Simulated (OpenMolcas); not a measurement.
# A workflow on GeH2Cl (SMILES [Cl][GeH2]), part 2 of 4

OpenMolcas 26.06. The steps go on from the part before.

### Step 4. The energy along one coordinate at CASPT2(3,3)/ANO-R1 (sfX2C, ipea shift 0.25 Eh, pt2 variant SS) (run 3)

File step3.input:

```
>>> EXPORT MOLCAS_PRINT=2
>>> COPY $CurrDir/step2.RasOrb $Project.RasOrb
>>> ForEach K in (1, 2, 3, 4, 5, 6, 7, 8, 9)
&GATEWAY
Coord
$CurrDir/point$K.xyz
Basis
ANO-R1
Group
NoSym
&SEWARD
&RASSCF
FileOrb
$Project.RasOrb
Spin
2
Nactel
3 0 0
Inactive
24
Ras2
3
OrbListing
Nothing
OrbAppear
Compact
&CASPT2
Imaginary
0.2
Frozen
14
>>> EndDo
```

Started as:

```bash
export MOLCAS_MEM=1860
pymolcas step3.input > step3.log
```

The program printed:

```text
--- Start Module: gateway ---

                                              &GATEWAY

                       available to each process: 1.9 GB of memory, 1 thread

++    Symmetry information:
      ---------------------

                    Character Table for C1

                             E
                    a        1  x, y, xy, Rz, z, xz, Ry, yz, Rx, I
--

++    Basis set information:
      ----------------------

      Basis set label: CL.ANO-R...4S3P1D.

      Electronic valence basis set:
      ------------------
      Associated Effective Charge  17.000000 au
      Associated Actual Charge     17.000000 au
      Nuclear Model: Finite nucleus - Gaussian distribution
        Gaussian exponent, Xi/bohr**(-2):  3.84638E+08

      Shell  nPrim  nBasis  Cartesian Spherical Contaminant
         s      17       4        X
         p      11       3        X
         d       7       1                 X

      Basis set label: GE.ANO-R...5S4P3D1F.

      Electronic valence basis set:
      ------------------
      Associated Effective Charge  32.000000 au
      Associated Actual Charge     32.000000 au
      Nuclear Model: Finite nucleus - Gaussian distribution
        Gaussian exponent, Xi/bohr**(-2):  2.52356E+08

      Shell  nPrim  nBasis  Cartesian Spherical Contaminant
         s      20       5        X
         p      15       4        X
         d       9       3                 X
         f       6       1                 X

      Basis set label: H.ANO-R...2S1P.

      Electronic valence basis set:
      ------------------
      Associated Effective Charge   1.000000 au
      Associated Actual Charge      1.000000 au
      Nuclear Model: Finite nucleus - Gaussian distribution
        Gaussian exponent, Xi/bohr**(-2):  2.12482E+09

      Shell  nPrim  nBasis  Cartesian Spherical Contaminant
         s       7       2        X
         p       4       1        X
--

++    Molecular structure info:
      -------------------------

                    ************************************************
                    **** Cartesian Coordinates / bohr, angstrom ****
                    ************************************************

     Center  Label                x              y              z                     x              y              z
        1      CL1             -2.637461       0.433605       1.662611             -1.395684       0.229454       0.879816
        2      GE2              0.201634      -0.852455      -0.267585              0.106700      -0.451100      -0.141600
        3      H3               0.137383       0.490573      -2.861423              0.072700       0.259600      -1.514200
        4      H4               2.614247      -0.214862       1.251566              1.383400      -0.113700       0.662300

                    ***************************************
                    *    InterNuclear Distances / bohr    *
                    ***************************************

               1 CL1           2 GE2           3 H3            4 H4
    1 CL1      0.000000
    2 GE2      3.666070        0.000000
    3 H3       5.307532        2.921618        0.000000
    4 H4       5.307533        2.921480        4.852749        0.000000

                    *******************************************
                    *    InterNuclear Distances / angstrom    *
                    *******************************************

               1 CL1           2 GE2           3 H3            4 H4
    1 CL1      0.000000
    2 GE2      1.940001        0.000000
    3 H3       2.808625        1.546053        0.000000
    4 H4       2.808625        1.545981        2.567964        0.000000

                    **************************************
                    *    Valence Bond Angles / degree    *
                    **************************************
                          Atom centers                 Phi
                      3 H3       2 GE2      4 H4       112.30
--

            Nuclear Potential Energy            176.90604210 au

--- Stop Module: gateway /rc=_RC_ALL_IS_WELL_ ---

--- Start Module: seward ---

                                              &SEWARD

                       available to each process: 1.9 GB of memory, 1 thread

               SEWARD will generate:
                  Multipole Moment integrals up to order  2
                  Kinetic Energy integrals
                  Nuclear Attraction integrals (finite nuclei - Gaussian type)
                  One-Electron Hamiltonian integrals
                  Velocity integrals
                  Relativistic X2C integrals
                  Orbital angular momentum around ( -0.6722  -0.4290   0.3312 )
                  Velocity quadrupole around ( -0.6722  -0.4290   0.3312 )
                  Atomic mean-field integrals
                  Two-Electron Repulsion integrals

                   Integrals are discarded if absolute value <: 1.00E-14
                   Integral cutoff threshold is set to       <: 1.00E-16

            Nuclear Potential Energy            176.90604210 au

      Basis set specifications :
      Symmetry species         a
      Basis functions           67

--- Stop Module: seward /rc=_RC_ALL_IS_WELL_ ---
--- Module seward spent 7 seconds ---

--- Start Module: rasscf ---

                                              &RASSCF

                       available to each process: 1.9 GB of memory, 1 thread

      Header of the ONEINT file:
      --------------------------

      OrdInt status: non-squared

[... 88 lines left out ...]
      Convergence after 20 iterations
[... 12 lines left out ...]
      conf/sym  111     Coeff  Weight
[... 14 lines left out ...]
      RASSCF energy for state  1                  -2559.23023261
[... 42 lines left out ...]
      Dipole Moment (debye):
[... 132 lines left out ...]
      Imaginary shift                            0.20
[... 51 lines left out ...]
      Total energy:           -2559.8304226547
[... 257 lines left out ...]
                                         RASSCF iterations: Energy and convergence statistics
[... 22 lines left out ...]
      energy=   -2559.254898
[... 11 lines left out ...]
++    Final optimization conditions:
[... 17 lines left out ...]
      Von Neumann Entropy (Root   1) =  0.55977
[... 119 lines left out ...]
 ###    WARNING: User changed nr of frozen orbitals.                         ###
[... 89 lines left out ...]
      Reference energy:       -2559.2548978285
[... 193 lines left out ...]
      Nuclear repulsion energy =  149.12586854
[... 89 lines left out ...]
      printout of CI-coefficients larger than  0.05 for root  1
[... 9 lines left out ...]
      *                                                    Final results                                                     *
[... 19 lines left out ...]
::    RASSCF root number  1 Total energy:  -2559.24828914
[... 108 lines left out ...]
      Spin density orbitals for root   1 are written to the SPDORB.1 file
[... 97 lines left out ...]
  FINAL CASPT2 RESULT:
[... 30 lines left out ...]
::    CASPT2 Root  1     Total energy:  -2559.83894051
[... 251 lines left out ...]
      Note: transformation to natural orbitals
[... 9 lines left out ...]
      Natural orbitals and occupation numbers for root  1
[... 20 lines left out ...]
      Final state energy(ies):
[... 111 lines left out ...]
      Natural orbitals for root   1 are written to the RASORB.1 file
[... 72 lines left out ...]
 Compute H0 matrices for state    1
[... 33 lines left out ...]
      Reference weight:           0.88870
[... 266 lines left out ...]
      Convergence after 15 iterations
[... 12 lines left out ...]
      conf/sym  111     Coeff  Weight
[... 17 lines left out ...]
      RASSCF energy for state  1                  -2559.18057378
[... 42 lines left out ...]
      Dipole Moment (debye):
[... 133 lines left out ...]
      Imaginary shift                            0.20
[... 49 lines left out ...]
      Total energy:           -2559.7657189320
[... 257 lines left out ...]
                                         RASSCF iterations: Energy and convergence statistics
[... 22 lines left out ...]
      energy=   -2559.160375
[... 11 lines left out ...]
++    Final optimization conditions:
[... 17 lines left out ...]
      Von Neumann Entropy (Root   1) =  0.72080
[... 121 lines left out ...]
 ###    WARNING: User changed nr of frozen orbitals.                         ###
[... 88 lines left out ...]
      Reference energy:       -2559.1603753864
[... 193 lines left out ...]
      Nuclear repulsion energy =   92.48305696
[... 89 lines left out ...]
      printout of CI-coefficients larger than  0.05 for root  1
[... 9 lines left out ...]
      *                                                    Final results                                                     *
[... 19 lines left out ...]
::    RASSCF root number  1 Total energy:  -2559.16019054
[... 110 lines left out ...]
      Spin density orbitals for root   1 are written to the SPDORB.1 file
[... 98 lines left out ...]
  FINAL CASPT2 RESULT:
[... 30 lines left out ...]
::    CASPT2 Root  1     Total energy:  -2559.73412077
[... 251 lines left out ...]
      Note: transformation to natural orbitals
[... 8 lines left out ...]
      Natural orbitals and occupation numbers for root  1
[... 20 lines left out ...]
      Final state energy(ies):
[... 112 lines left out ...]
      Natural orbitals for root   1 are written to the RASORB.1 file
[... 72 lines left out ...]
 Compute H0 matrices for state    1
[... 34 lines left out ...]
      Reference weight:           0.89460
[... 268 lines left out ...]
      Convergence after  7 iterations
[... 12 lines left out ...]
      conf/sym  111     Coeff  Weight
[... 14 lines left out ...]
      RASSCF energy for state  1                  -2559.15976572
[... 42 lines left out ...]
      Dipole Moment (debye):
[... 63 lines left out ...]
      NBO located      1.001 non-bonded electrons on atom GE2
      NBO located      0.999 non-bonded electrons on atom GE2
      NBO located      0.999 non-bonded electrons on atom GE2
      NBO located      1.000 non-bonded electrons on atom GE2
      NBO located      1.000 non-bonded electrons on atom GE2
      NBO located      1.000 non-bonded electrons on atom GE2
      NBO located      1.000 non-bonded electrons on atom GE2
      NBO located      1.000 non-bonded electrons on atom GE2
      NBO located      1.000 non-bonded electrons on atom GE2
      NBO located      1.000 non-bonded electrons on atom GE2
      The remaining    5.509 electrons are to be considered as diffuse
--

--

      Average orbitals are written to the RASORB file
      Natural orbitals for root   1 are written to the RASORB.1 file
      Spin density orbitals for root   1 are written to the SPDORB.1 file

--- Stop Module: rasscf /rc=_RC_ALL_IS_WELL_ ---
--- Module rasscf spent 2 seconds ---

--- Start Module: caspt2 ---

                                              &CASPT2

                       available to each process: 1.9 GB of memory, 1 thread

 ###############################################################################
 ###    WARNING: User changed nr of frozen orbitals.                         ###
 ###############################################################################

++    Wave function specifications:
      -----------------------------

      Number of closed shell electrons          20
      Number of electrons in active shells       3
      Max number of holes in RAS1 space          0
      Max number of electrons in RAS3 space      0
      Number of inactive orbitals               10
      Number of active orbitals                  3
      Number of secondary orbitals              40
      Spin quantum number                      0.5
      State symmetry                             1
      Number of CSFs                             8
      Number of CASSCF root(s) available         1
      CASPT2 state passed to geometry opt.       1
      A file JOBMIX will be created
      This is a CASSCF or RASSCF reference function
--

++    Orbital specifications:
      -----------------------

      Symmetry species                           1
                                                 a
      Frozen orbitals                           14
      Inactive orbitals                         10
      Active orbitals                            3
      Secondary orbitals                        40
      Deleted orbitals                           0
      Number of basis functions                 67
--

++    CASPT2 specifications:
      ----------------------

      Type of calculation                        SS-CASPT2
      Fock operator                              state-specific
      IPEA shift                                 0.25
      Real shift                                 0.00
      Imaginary shift                            0.20
      The input orbitals will be transformed to quasi-canonical
--

--------------------------------------------------------------------------------
 Estimated memory requirements:
  POLY3 :                   250248
  RHS:                      304824
  SIGMA :                   348400
  PRPCTL:                        0
 Available workspace:    232488266

++ CASPT2 computation for group   1

********************************************************************************
 Multi-State initialization phase begins for group   1
--------------------------------------------------------------------------------
********************************************************************************
 Compute H0 matrices for state    1
--------------------------------------------------------------------------------
--------------------------------------------------------------------------------
 H0 matrices have been computed.

********************************************************************************
  CASPT2 EQUATION SOLUTION
--------------------------------------------------------------------------------

  Total nr of CASPT2 parameters:
   Before reduction:      156475
   After  reduction:      150950

 Variance of |WF0>:       5.3023647292

 The contributions to the second order correlation energy in atomic units.
-----------------------------------------------------------------------------------------------------------------------------
  IT.      VJTU        VJTI        ATVX        AIVX        VJAI        BVAT        BJAT        BJAI        TOTAL       RNORM
-----------------------------------------------------------------------------------------------------------------------------
   1    -0.000000   -0.000230   -0.000001   -0.014613   -0.016893   -0.007927   -0.058216   -0.472598   -0.570478    0.006616
   2    -0.000000   -0.000247   -0.000001   -0.014680   -0.016962   -0.008103   -0.058358   -0.472886   -0.571237    0.001670
   3    -0.000000   -0.000250   -0.000001   -0.014676   -0.016977   -0.008098   -0.058348   -0.472885   -0.571235    0.000471
   4    -0.000000   -0.000251   -0.000001   -0.014674   -0.016974   -0.008091   -0.058339   -0.472867   -0.571198    0.000098
   5    -0.000000   -0.000251   -0.000001   -0.014675   -0.016973   -0.008091   -0.058339   -0.472866   -0.571196    0.000018
   6    -0.000000   -0.000251   -0.000001   -0.014675   -0.016973   -0.008091   -0.058340   -0.472866   -0.571197    0.000003
-----------------------------------------------------------------------------------------------------------------------------

  FINAL CASPT2 RESULT:

      Reference energy:       -2559.1597657209
      E2 (Non-variational):      -0.5711976023
      Shift correction:          -0.0016986602
      E2 (Variational):          -0.5728962624
      Total energy:           -2559.7326619834
      Residual norm:              0.0000005651
      Reference weight:           0.89473

      Contributions to the CASPT2 correlation energy
      Active & Virtual Only:         -0.0080918562
      One Inactive Excited:          -0.0730149710
      Two Inactive Excited:          -0.4900907751

++ Denominators, etc.
--------------------------------------------------------------------------------------------------------------
 Report on small energy denominators, large coefficients, and large energy contributions.
CASE  SYMM ACTIVE-MIX  NON-ACTIVE INDICES          DENOMINATOR     RHS VALUE       COEFFICIENT     CONTRIBUTION
VJTU     1  Mu1.0001  In1.022                       0.26055721     -0.00000322      0.00000703     -0.00000000
VJTU     1  Mu1.0001  In1.023                       0.26047110     -0.00000000      0.00000000     -0.00000000
VJTU     1  Mu1.0001  In1.024                       0.25227855     -0.00000000      0.00000000     -0.00000000
[... 42 lines of this table left out ...]
BJAIM    1  Se1.045 In1.022 Se1.045 In1.023         2.48410376      0.06563787     -0.02625264     -0.00172317
--

   (Skipping property calculation,
    use PROP keyword to activate)
--

  Total CASPT2 energies:
::    CASPT2 Root  1     Total energy:  -2559.73266198

  A NEW JOBIPH FILE NAMED 'JOBMIX' IS PREPARED.
********************************************************************************
--- Stop Module: caspt2 /rc=_RC_ALL_IS_WELL_ ---

>>> END FOREACH

.##################.
.# Happy landing! #.
.##################.

    Timing: Wall=117.31 User=96.79 System=19.02
```

Wall time 2 min (1 thread of AMD EPYC 7R43 (Zen 3), shared host); peak memory 0.45 GiB.

The scan, from its lowest point:

```tsv
Ge2–Cl1 (Å)	energy (kJ/mol)
1.940	51.5
2.156	0.0
2.372	29.1
2.695	113.7
3.126	221.4
3.665	297.5
4.312	304.3
5.174	306.8
6.468	308.2
```

(Part 2 of 4 ends here.)
